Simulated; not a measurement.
# Cu: which structure wins at one pressure, part 2 of 3

Aim: bring Cu in several structures (fcc, bcc, hcp, diamond, sc, beta tin) to one pressure and rank them by enthalpy. The pressure is set by scaling the first phase. Methods of the runs shown: PAW.

DFT PBE; a cell built from a prototype (fcc type), not taken from measurement. Earlier steps stand in the parts before.

## (5) Bcc relaxed under pressure, PAW

input.yaml

```yaml
crystal:
  lattice:
    - [-1.331409552, 1.331409552, 1.331409552]
    - [1.331409552, -1.331409552, 1.331409552]
    - [1.331409552, 1.331409552, -1.331409552]
  atoms:
    - { symbol: Cu, position: [0.0, 0.0, 0.0] }
kpoints:
  mp_grid: { grid: [20, 20, 20] }
scf:
  occupations: { method: fermi_dirac, width: 0.05 }
hamiltonian:
  xc: pbe
  pseudopotentials: { kind: paw }
output:
  forces: true
  stress: true
  eigenvalues: true
  write_density: true
  write_potential: true
  elf: true
  volumetric_format: npy
relax:
  f_tol: 0.005
  max_steps: 40
  cell: { p_target: 60.0, stress_tol: 0.03 }
```

Launch:

```console
$ dft run input.yaml --threads 1 --pin off --max-ram 3584MiB --backend cpu --events-out ev --progress --plain --runs-dir out
```

Standard output:

```text
Engine: dft
Pseudopotentials: kind: paw
Pseudopotential: Cu, paw, valence charge 19, recommended cutoff 420 eV (normal)
Functional definition: PBE
  parameter kappa = 0.804
  parameter beta = 0.06672455060314922
  exchange = pbe_x(kappa = kappa, mu = beta*pi^2/3)
  correlation = pbe_c(beta = beta)
Crystal: 1 atoms, lattice volume = 9.440 Å³
Basis set: ecut = 420 eV, 177 PW (Γ), exchange–correlation on 32×32×32 points (8 copies of the dense FFT grid, shifted against one another)
Bands: 14, of which v1, the nominal top of the filled ones, is band 10 counted from 1 (9 counted from 0)
Symmetry: 48 space group operations
Space group: Im-3m (ITA 229), of the structure as read, at distance tolerance 2.1e-5 Å
k-points: 256 of 8000
Non-local potential: Cu, projectors of the file, l = 0: 3, l = 1: 2, l = 2: 3, l = 3: 1
PAW form: soft (Blöchl's): semilocal exchange-correlation on the pseudo side does not see the compensation charge
PAW one-centre angular grid: Cu, 590 points (default); XC on 64 Gauss nodes
Initial density: superposition of atomic densities (neutral atoms: chi_scale 0, normalization atom), corrected by the library's trained network
Initial wavefunctions: pseudopotential atomic-orbital guess
Functional: x = pbe(κ = 0.804, μ = 0.2195149727645171), c = pbe(β = 0.06672455060314922)
SCF iter   1: F=—  HF=-6624.754377 eV  |F-HF|=—  |Δ(HF+E_count)|=         —  Δρ=1.47e-3  dr2=3.94e-5  ethr=1.77e-3  ⟨swp⟩=5.3  Hψ=18345  notcnv=0
preconditioner: auto → none  [metal: Δε(μ)=0.046 eV  Ē_g=20.113 eV  σ=0.050 eV  W_gap=0.22  n_scr=0 (ndim 8)  ℏωp=40.1 eV  f_vac=0.000  D(μ)=0.30/eV (n_scr^D=0)]
SCF iter   2: F=—  HF=-6624.754486 eV  |F-HF|=—  |Δ(HF+E_count)|=   1.09e-4  Δρ=8.92e-4  dr2=1.91e-5  ethr=2.07e-7  ⟨swp⟩=2.6  Hψ=8871  notcnv=0
SCF iter   3: F=—  HF=-6624.754506 eV  |F-HF|=—  |Δ(HF+E_count)|=   1.92e-5  Δρ=6.78e-4  dr2=2.23e-5  ethr=1.00e-7  ⟨swp⟩=2.0  Hψ=4869  notcnv=0
SCF iter   4: F=—  HF=-6624.754503 eV  |F-HF|=—  |Δ(HF+E_count)|=   2.73e-6  Δρ=1.18e-4  dr2=6.26e-7  ethr=1.00e-7  ⟨swp⟩=2.1  Hψ=4750  notcnv=0
SCF iter   5: F=—  HF=-6624.754502 eV  |F-HF|=—  |Δ(HF+E_count)|=   5.78e-7  Δρ=4.76e-5  dr2=1.24e-7  ethr=3.30e-9  ⟨swp⟩=2.6  Hψ=5764  notcnv=0
SCF iter   6: F=-6624.754502 eV  HF=-6624.754502 eV  |F-HF|=5.75e-10  |Δ(HF+E_count)|=   2.05e-8  Δρ=7.12e-6  dr2=2.60e-9  ethr=5.26e-10  ⟨swp⟩=7.2  Hψ=18443  notcnv=0
SCF 1 converged in 6 iterations: F = -6624.754502 eV  dr2 = 2.60e-9
relax step   1: F+E_penalty+E_count = -6624.75450224 eV  Δ(F+E_penalty+E_count) = +0.000e0 eV  max|allowed force component| = 0.000e0 eV/Å  Δτ_max = 0.0000 Å  P = +60.717 GPa  Ω = 9.440 Å³  (6 SCF iters, dr2 threshold 1.00e-7 eV, accepted)
Crystal: 1 atoms, lattice volume = 9.451 Å³
Initial density: handed on by an earlier stage of this run
Initial wavefunctions: those handed on with the density
iter 1 solved again at ethr=4.20e-8 eV; its pass at ethr=3.10e-3 eV (dr2=7.99e-6 eV) is discarded
SCF iter   1: F=—  HF=-6624.758414 eV  |F-HF|=—  |Δ(HF+E_count)|=         —  Δρ=3.69e-4  dr2=8.25e-6  ethr=4.20e-8  ⟨swp⟩=2.5  Hψ=22765  notcnv=0
preconditioner: auto → none  [metal: Δε(μ)=0.046 eV  Ē_g=20.101 eV  σ=0.050 eV  W_gap=0.22  n_scr=0 (ndim 8)  ℏωp=40.1 eV  f_vac=0.000  D(μ)=0.30/eV (n_scr^D=0)]
SCF iter   2: F=—  HF=-6624.758414 eV  |F-HF|=—  |Δ(HF+E_count)|=   4.35e-7  Δρ=3.47e-4  dr2=5.20e-6  ethr=4.20e-8  ⟨swp⟩=2.1  Hψ=5066  notcnv=0
SCF iter   3: F=—  HF=-6624.758412 eV  |F-HF|=—  |Δ(HF+E_count)|=   1.83e-6  Δρ=4.18e-5  dr2=1.26e-7  ethr=2.73e-8  ⟨swp⟩=2.0  Hψ=4900  notcnv=0
SCF iter   4: F=-6624.758412 eV  HF=-6624.758412 eV  |F-HF|=1.11e-8  |Δ(HF+E_count)|=   2.77e-8  Δρ=1.58e-5  dr2=6.22e-9  ethr=5.26e-10  ⟨swp⟩=7.9  Hψ=22770  notcnv=0
SCF 2 converged in 4 iterations: F = -6624.758412 eV  dr2 = 6.22e-9
relax step   2: F+E_penalty+E_count = -6624.75841189 eV  Δ(F+E_penalty+E_count) = -3.910e-3 eV  max|allowed force component| = 0.000e0 eV/Å  Δτ_max = 0.0000 Å  P = +60.274 GPa  Ω = 9.451 Å³  energy of the carried Pulay correction = -1.178e-5 eV  (4 SCF iters, dr2 threshold 1.00e-7 eV, accepted)
Crystal: 1 atoms, lattice volume = 9.457 Å³
iter 1 solved again at ethr=1.45e-8 eV; its pass at ethr=3.10e-3 eV (dr2=2.75e-6 eV) is discarded
SCF iter   1: F=—  HF=-6624.760817 eV  |F-HF|=—  |Δ(HF+E_count)|=         —  Δρ=2.13e-4  dr2=2.85e-6  ethr=1.45e-8  ⟨swp⟩=2.5  Hψ=22832  notcnv=0
preconditioner: auto → none  [metal: Δε(μ)=0.046 eV  Ē_g=20.091 eV  σ=0.050 eV  W_gap=0.22  n_scr=0 (ndim 8)  ℏωp=40.0 eV  f_vac=0.000  D(μ)=0.30/eV (n_scr^D=0)]
SCF iter   2: F=—  HF=-6624.760816 eV  |F-HF|=—  |Δ(HF+E_count)|=   2.89e-7  Δρ=2.17e-4  dr2=1.99e-6  ethr=1.45e-8  ⟨swp⟩=2.0  Hψ=5062  notcnv=0
SCF iter   3: F=-6624.760816 eV  HF=-6624.760816 eV  |F-HF|=2.65e-9  |Δ(HF+E_count)|=   6.57e-7  Δρ=2.05e-5  dr2=2.72e-8  ethr=5.26e-10  ⟨swp⟩=6.2  Hψ=21316  notcnv=0
SCF 3 converged in 3 iterations: F = -6624.760816 eV  dr2 = 2.72e-8
relax step   3: F+E_penalty+E_count = -6624.76081565 eV  Δ(F+E_penalty+E_count) = -2.404e-3 eV  max|allowed force component| = 0.000e0 eV/Å  Δτ_max = 0.0000 Å  P = +60.001 GPa  Ω = 9.457 Å³  energy of the carried Pulay correction = -1.906e-5 eV  (3 SCF iters, dr2 threshold 1.00e-7 eV, accepted)
Initial wavefunctions: pseudopotential atomic-orbital guess (no wavefunctions were taken with the density)
iter 1 solved again at ethr=3.43e-8 eV; its pass at ethr=3.10e-3 eV (dr2=6.52e-6 eV) is discarded
SCF iter   1: F=—  HF=-6624.760837 eV  |F-HF|=—  |Δ(HF+E_count)|=         —  Δρ=2.35e-5  dr2=3.06e-8  ethr=3.43e-8  ⟨swp⟩=3.1  Hψ=28823  notcnv=0
preconditioner: auto → none  [metal: Δε(μ)=0.046 eV  Ē_g=20.090 eV  σ=0.050 eV  W_gap=0.23  n_scr=0 (ndim 8)  ℏωp=40.0 eV  f_vac=0.000  D(μ)=0.30/eV (n_scr^D=0)]
SCF iter   2: F=—  HF=-6624.760837 eV  |F-HF|=—  |Δ(HF+E_count)|=   9.66e-8  Δρ=2.43e-5  dr2=1.60e-8  ethr=1.61e-10  ⟨swp⟩=2.0  Hψ=5473  notcnv=0
SCF iter   3: F=—  HF=-6624.760837 eV  |F-HF|=—  |Δ(HF+E_count)|=   3.18e-9  Δρ=6.67e-6  dr2=2.13e-9  ethr=8.42e-11  ⟨swp⟩=2.0  Hψ=4941  notcnv=0
SCF iter   4: F=—  HF=-6624.760837 eV  |F-HF|=—  |Δ(HF+E_count)|=   4.19e-9  Δρ=8.53e-6  dr2=2.59e-9  ethr=1.12e-11  ⟨swp⟩=2.1  Hψ=5694  notcnv=0
SCF iter   5: F=—  HF=-6624.760837 eV  |F-HF|=—  |Δ(HF+E_count)|=  4.18e-10  Δρ=4.98e-6  dr2=8.82e-10  ethr=1.12e-11  ⟨swp⟩=1.0  Hψ=3589  notcnv=0
SCF iter   6: F=—  HF=-6624.760837 eV  |F-HF|=—  |Δ(HF+E_count)|=  1.97e-10  Δρ=1.45e-6  dr2=7.54e-11  ethr=4.64e-12  ⟨swp⟩=2.3  Hψ=4650  notcnv=0
SCF iter   7: F=-6624.760837 eV  HF=-6624.760837 eV  |F-HF|=1.82e-12  |Δ(HF+E_count)|=  1.91e-11  Δρ=2.15e-7  dr2=1.67e-12  ethr=1.00e-12  ⟨swp⟩=4.0  Hψ=15841  notcnv=0
SCF 4 converged in 7 iterations: F = -6624.760837 eV  dr2 = 1.67e-12
relax step   4: F+E_penalty+E_count = -6624.76083680 eV  Δ(F+E_penalty+E_count) = -2.115e-5 eV  max|allowed force component| = 0.000e0 eV/Å  Δτ_max = 0.0000 Å  P = +59.998 GPa  Ω = 9.457 Å³  stress off target by 1.81e-3 GPa  SCF on the basis re-selected at this cell (its energy is not comparable with the rows above)  (7 SCF iters)
basis re-selected at this cell: Δ(F+E_penalty+E_count) = -2.115e-5 eV, ΔP = -0.003 GPa vs the last step (what re-selecting the basis moved, of the pressure what is left beyond the Pulay correction that the steps carried, after the strain that the cell walked since its last selection, with what the two solves' SCF thresholds leave and, on support functions, any second-order correction that the steps lacked; it is no measure of the basis error at this ecutwfc). This SCF's stress stands 1.81e-3 GPa from its target on what of the cell is left free (relax.cell.stress_tol is 3.00e-2 GPa) and its largest allowed force component is 0.00e0 eV/Å (relax.f_tol is 5.00e-3 eV/Å): within both
SCF converged after 7 iterations
Free energy (F): -6624.760837 eV
Harris-Foulkes:  -6624.760837 eV  (|F-HF|=1.82e-12)
Internal energy: -6624.758273 eV  (E = F + TS)
E sigma→0 (E₀):  -6624.759555 eV
Entropy (-TS):   -0.002564 eV (-2.564 meV/atom)
Fermi energy:    22.223728 eV
--- Per-component energies (eV) ---
  E_band       = -270.629451
  E_kinetic    = 303.536610
  E_local      = -3632.020384  (includes V_loc(G=0)·N_el)
  E_nonlocal   = 388.495087
  E_hartree    = 1617.723146
  E_xc         = -91.741854
  E_vxc        = -118.552865  (∫ρ·V_xc dr)
  E_paw        = -1660.658142  (= ΣΔE_a)
  E_vpaw       = -447.534517  (= ΣTr[D̂ρ^β])
  E_aug_tail   = 0.000221  (compensation charges beyond the density's cutoff)
  E_ewald      = -3550.092957
  E_smearing   = -0.002564  (= −TS)
  E_closure    = -0.000000  (closes the sum)
  Σ components = -6624.760837   (vs F -6624.760837, Δ=0.00e0)
--- Forces (eV/Å), atoms counted from 1 ---
  atom   1  Cu     0.00000000    -0.00000000     0.00000000
  max |Σ_I F_I| component: 6.57e-32 eV/Å
--- Stress (GPa, compression-positive) ---
       59.998188      -0.000000       0.000000
       -0.000000      59.998188      -0.000000
        0.000000      -0.000000      59.998188
  P = ⅓ Tr σ = 59.9982 GPa (599.982 kbar)
--- Band table (eV; the first three rows and the last of 256) ---
  k-point 0: bands = ["-91.0714", "-48.2994", "-48.2994", "-48.2994", "10.8916", "18.2406", "18.2406", "18.2406", "19.6568", "19.6568", "49.3815", "49.3815", "49.3815", "54.4559"]
  k-point 1: bands = ["-91.0704", "-48.3058", "-48.3016", "-48.2994", "11.0053", "18.2144", "18.2389", "18.2925", "19.6301", "19.6589", "48.3806", "49.1591", "49.2055", "53.5583"]
  k-point 2: bands = ["-91.0674", "-48.3242", "-48.3079", "-48.2993", "11.3425", "18.1386", "18.2287", "18.4451", "19.5620", "19.6656", "46.1142", "48.3929", "48.7760", "51.9011"]
  k-point 255: bands = ["-90.9959", "-48.4890", "-48.4890", "-48.4890", "16.0223", "16.0223", "20.4665", "20.4665", "20.4665", "31.3657", "31.3657", "31.3657", "37.5725", "37.5725"]
--- Relaxed structure (3 steps of the walk, 3 accepted, 1 SCFs on fresh bases) ---
  F+E_penalty+E_count = -6624.76083680 eV   max|allowed force component| = 0.000e0 eV/Å   (the final SCF, on the basis selected at the relaxed cell)
  cell:  # Å, volume = 9.4573 Å³
    - [-1.3321992999517005, 1.3321992999517005, 1.3321992999517005]
    - [1.3321992999517005, -1.3321992999517005, 1.3321992999517005]
    - [1.3321992999517005, 1.3321992999517005, -1.3321992999517005]
  atoms:
    - { symbol: Cu, position: [0.0, 0.0, 0.0] }
```

Run time: 5.4 s. Hardware: 1 thread of Intel Xeon 6975P-C (Granite Rapids), shared host; peak memory 0.36 GiB.

Step by step:

| step | energy from step 1 (eV/cell) | largest force component (eV/Å) | pressure (GPa) | volume (Å³) |
| --- | --- | --- | --- | --- |
| 1 | 0.0000 | 0.0000 | 60.72 | 9.44 |
| 2 | -0.0039 | 0.0000 | 60.27 | 9.45 |
| 3 | -0.0063 | 0.0000 | 60.00 | 9.46 |
| 4 | -0.0063 | 0.0000 | 60.00 | 9.46 |

Step 1 is the start. Step 4 repeats the geometry before on a plane-wave basis chosen anew for that cell, so the energy can jump there without any move; the table keeps such jumps.

| input's cell | before | after | change |
| --- | --- | --- | --- |
| a (Å) | 2.306 | 2.307 | +0.1 % |
| b (Å) | 2.306 | 2.307 | +0.1 % |
| c (Å) | 2.306 | 2.307 | +0.1 % |
| volume (Å³/atom) | 9.44 | 9.46 | +0.2 % |

In short: pressure 60.00 GPa; no gap.

## (6) Hcp relaxed under pressure, PAW

input.yaml

```yaml
crystal:
  lattice:
    - [2.3786275716, 0.0, 0.0]
    - [-1.1893137858, 2.0599519032, 0.0]
    - [0.0, 0.0, 3.853376666]
  atoms:
    - { symbol: Cu, position: [0.3333333333, 0.6666666667, 0.25] }
    - { symbol: Cu, position: [0.6666666667, 0.3333333333, 0.75] }
kpoints:
  mp_grid: { grid: [18, 18, 10] }
scf:
  occupations: { method: fermi_dirac, width: 0.05 }
hamiltonian:
  xc: pbe
  pseudopotentials: { kind: paw }
output:
  forces: true
  stress: true
  eigenvalues: true
relax:
  f_tol: 0.005
  max_steps: 40
  cell: { p_target: 60.0, stress_tol: 0.03 }
```

Launch:

```console
$ dft run input.yaml --threads 1 --pin off --max-ram 3584MiB --backend cpu --events-out ev --progress --plain --runs-dir out
```

Standard output, cut to the lines that bear on the results:

```text
[...]
Pseudopotentials: kind: paw
Pseudopotential: Cu, paw, valence charge 19, recommended cutoff 420 eV (normal)
Functional definition: PBE
[...]
Crystal: 2 atoms, lattice volume = 18.881 Å³
Basis set: ecut = 420 eV, 373 PW (Γ), exchange–correlation on 32×32×54 points (8 copies of the dense FFT grid, shifted against one another)
Bands: 23, of which v1, the nominal top of the filled ones, is band 19 counted from 1 (18 counted from 0)
[...]
relax step   4: F+E_penalty+E_count = -13249.58406045 eV  Δ(F+E_penalty+E_count) = -3.652e-3 eV  max|allowed force component| = 3.007e-17 eV/Å  Δτ_max = 0.0000 Å  P = +59.892 GPa  Ω = 18.889 Å³  energy of the carried Pulay correction = -6.907e-6 eV  (6 SCF iters, dr2 threshold 2.58e-8 eV, [...]
SCF iter   1: F=—  HF=-13249.582151 eV  |F-HF|=—  |Δ(HF+E_count)|=         —  Δρ=9.28e-5  dr2=1.03e-6  ethr=2.55e-9  ⟨swp⟩=2.1  Hψ=24023  notcnv=0
```

## (7) The log goes on: hcp relaxed under pressure, PAW files

Output, continued, cut to the lines that bear on the results:

```text
[...]
SCF iter   2: F=—  HF=-13249.582152 eV  |F-HF|=—  |Δ(HF+E_count)|=   1.07e-6  Δρ=1.07e-5  dr2=5.69e-9  ethr=2.55e-9  ⟨swp⟩=2.2  Hψ=7150  notcnv=0
[...]
relax step   5: F+E_penalty+E_count = -13249.58215163 eV  Δ(F+E_penalty+E_count) = -1.743e-3 eV  max|allowed force component| = 2.544e-17 eV/Å  Δτ_max = 0.0000 Å  P = +60.001 GPa  Ω = 18.884 Å³  energy of the carried Pulay correction = -2.868e-7 eV  (6 SCF iters, accepted)
[...]
  F+E_penalty+E_count = -13249.58214989 eV   max|allowed force component| = 2.891e-17 eV/Å   (the final SCF, on the basis selected at the relaxed cell)
  cell:  # Å, volume = 18.8835 Å³
    - [2.3715288587359074, 0.0, 0.0]
    - [-1.1857644293679537, 2.0538042374732135, 0.0]
    - [0.0, 0.0, 3.8769932879354885]
  atoms:
    - { symbol: Cu, position: [0.3333333333333333, 0.6666666666666666, 0.24999999999999997] }
    - { symbol: Cu, position: [0.6666666666666666, 0.3333333333333333, 0.75] }
```

It took 16 s on 1 thread of Intel Xeon 6975P-C (Granite Rapids), shared host; peak memory 0.42 GiB.

The steps of the relaxation:

| step | energy from step 1 (eV/cell) | largest force component (eV/Å) | pressure (GPa) | volume (Å³) |
| --- | --- | --- | --- | --- |
| 1 | 0.0000 | 0.0000 | 60.09 | 18.88 |
| 2 | -0.0014 | 0.0000 | 60.04 | 18.88 |
| 3 | -0.0005 | 0.0000 | 60.10 | 18.88 |
| 4x | -0.0041 | 0.0000 | 59.89 | 18.89 |
| 5 | -0.0022 | 0.0000 | 60.00 | 18.88 |
| 6 | -0.0022 | 0.0000 | 60.00 | 18.88 |

Step 1 is the start. Step 6 repeats the geometry before on a plane-wave basis chosen anew for that cell, so the energy can jump there without any move; the table keeps such jumps. 1 step was tried and not accepted (marked x).

| input's cell | before | after | change |
| --- | --- | --- | --- |
| a (Å) | 2.379 | 2.372 | -0.3 % |
| b (Å) | 2.379 | 2.372 | -0.3 % |
| c (Å) | 3.853 | 3.877 | +0.6 % |
| volume (Å³/atom) | 9.44 | 9.44 | +0.0 % |

Read from it: pressure 60.00 GPa; no gap.

## (8) Diamond relaxed under pressure, PAW

input.yaml

```yaml
crystal:
  lattice:
    - [0.0, 2.2138655959, 2.2138655959]
    - [2.2138655959, 0.0, 2.2138655959]
    - [2.2138655959, 2.2138655959, 0.0]
  atoms:
    - { symbol: Cu, position: [-0.125, -0.125, -0.125] }
    - { symbol: Cu, position: [0.125, 0.125, 0.125] }
kpoints:
  mp_grid: { grid: [15, 15, 15] }
scf:
  occupations: { method: fermi_dirac, width: 0.05 }
hamiltonian:
  xc: pbe
  pseudopotentials: { kind: paw }
output:
  forces: true
  stress: true
  eigenvalues: true
relax:
  f_tol: 0.005
  max_steps: 40
  cell: { p_target: 60.0, stress_tol: 0.03 }
```

Launch:

```console
$ dft run input.yaml --threads 1 --pin off --max-ram 3584MiB --backend cpu --events-out ev --progress --plain --runs-dir out
```

Standard output, cut to the lines that bear on the results:

```text
[...]
Pseudopotentials: kind: paw
Pseudopotential: Cu, paw, valence charge 19, recommended cutoff 420 eV (normal)
Functional definition: PBE
[...]
Crystal: 2 atoms, lattice volume = 21.701 Å³
Basis set: ecut = 420 eV, 411 PW (Γ), exchange–correlation on 48×48×48 points (8 copies of the dense FFT grid, shifted against one another)
Bands: 23, of which v1, the nominal top of the filled ones, is band 19 counted from 1 (18 counted from 0)
[...]
relax step   4: F+E_penalty+E_count = -13246.65559746 eV  Δ(F+E_penalty+E_count) = -3.500e-2 eV  max|allowed force component| = 1.850e-16 eV/Å  Δτ_max = 0.0000 Å  P = +60.024 GPa  Ω = 25.564 Å³  energy of the carried Pulay correction = -4.333e-3 eV  (6 SCF iters, dr2 threshold 2.00e-7 eV, accepted)
[...]
SCF iter   7: F=—  HF=-13246.659754 eV  |F-HF|=—  |Δ(HF+E_count)|=   1.64e-7  Δρ=3.09e-6  dr2=2.27e-9  ethr=1.79e-11  ⟨swp⟩=2.9  Hψ=5131  notcnv=0
```

## (9) More of the same log: diamond relaxed under pressure, PAW files

Output, continued, cut to the lines that bear on the results:

```text
SCF iter   8: F=—  HF=-13246.659754 eV  |F-HF|=—  |Δ(HF+E_count)|=   1.64e-9  Δρ=8.63e-7  dr2=1.94e-10  ethr=5.97e-12  ⟨swp⟩=2.0  Hψ=3334  notcnv=0
[...]
relax step   5: F+E_penalty+E_count = -13246.65975403 eV  Δ(F+E_penalty+E_count) = -4.157e-3 eV  max|allowed force component| = 1.850e-16 eV/Å  Δτ_max = 0.0000 Å  P = +60.264 GPa  Ω = 25.564 Å³  stress off target by 2.64e-1 GPa  SCF on the basis re-selected at this cell (its energy is not [...]
  F+E_penalty+E_count = -13246.66808038 eV   max|allowed force component| = 2.035e-16 eV/Å   (the final SCF, on the basis selected at the relaxed cell)
  cell:  # Å, volume = 25.5864 Å³
    - [1.282927060844254e-49, 2.3387998363153626, 2.3387998363153626]
    - [2.3387998363153626, 1.070028126908074e-33, 2.3387998363153626]
    - [2.3387998363153626, 2.3387998363153626, -5.732293537007537e-34]
  atoms:
    - { symbol: Cu, position: [-0.125, -0.125, -0.125] }
    - { symbol: Cu, position: [0.125, 0.125, 0.125] }
```

Wall time 14 s (1 thread of Intel Xeon 6975P-C (Granite Rapids), shared host); peak memory 0.4 GiB.

Relaxation path:

| step | energy from step 1 (eV/cell) | largest force component (eV/Å) | pressure (GPa) | volume (Å³) |
| --- | --- | --- | --- | --- |
| 1 | 0.0000 | 0.0000 | 125.54 | 21.70 |
| 2 | -1.9314 | 0.0000 | 66.62 | 25.03 |
| 3 | -2.1060 | 0.0000 | 61.14 | 25.47 |
| 4 | -2.1410 | 0.0000 | 60.02 | 25.56 |
| 5 | -2.1451 | 0.0000 | 60.26 | 25.56 |
| 6 | -2.1534 | 0.0000 | 60.01 | 25.59 |
| 7 | -2.1535 | 0.0000 | 60.01 | 25.59 |

Step 1 is the start. Steps 5, 7 repeat the geometry before on a plane-wave basis chosen anew for that cell, so the energy can jump there without any move; the table keeps such jumps.

| input's cell | before | after | change |
| --- | --- | --- | --- |
| a (Å) | 3.131 | 3.308 | +5.6 % |
| b (Å) | 3.131 | 3.308 | +5.6 % |
| c (Å) | 3.131 | 3.308 | +5.6 % |
| volume (Å³/atom) | 10.85 | 12.79 | +17.9 % |

Result: pressure 60.01 GPa; no gap.

[end of part 2 of 3]
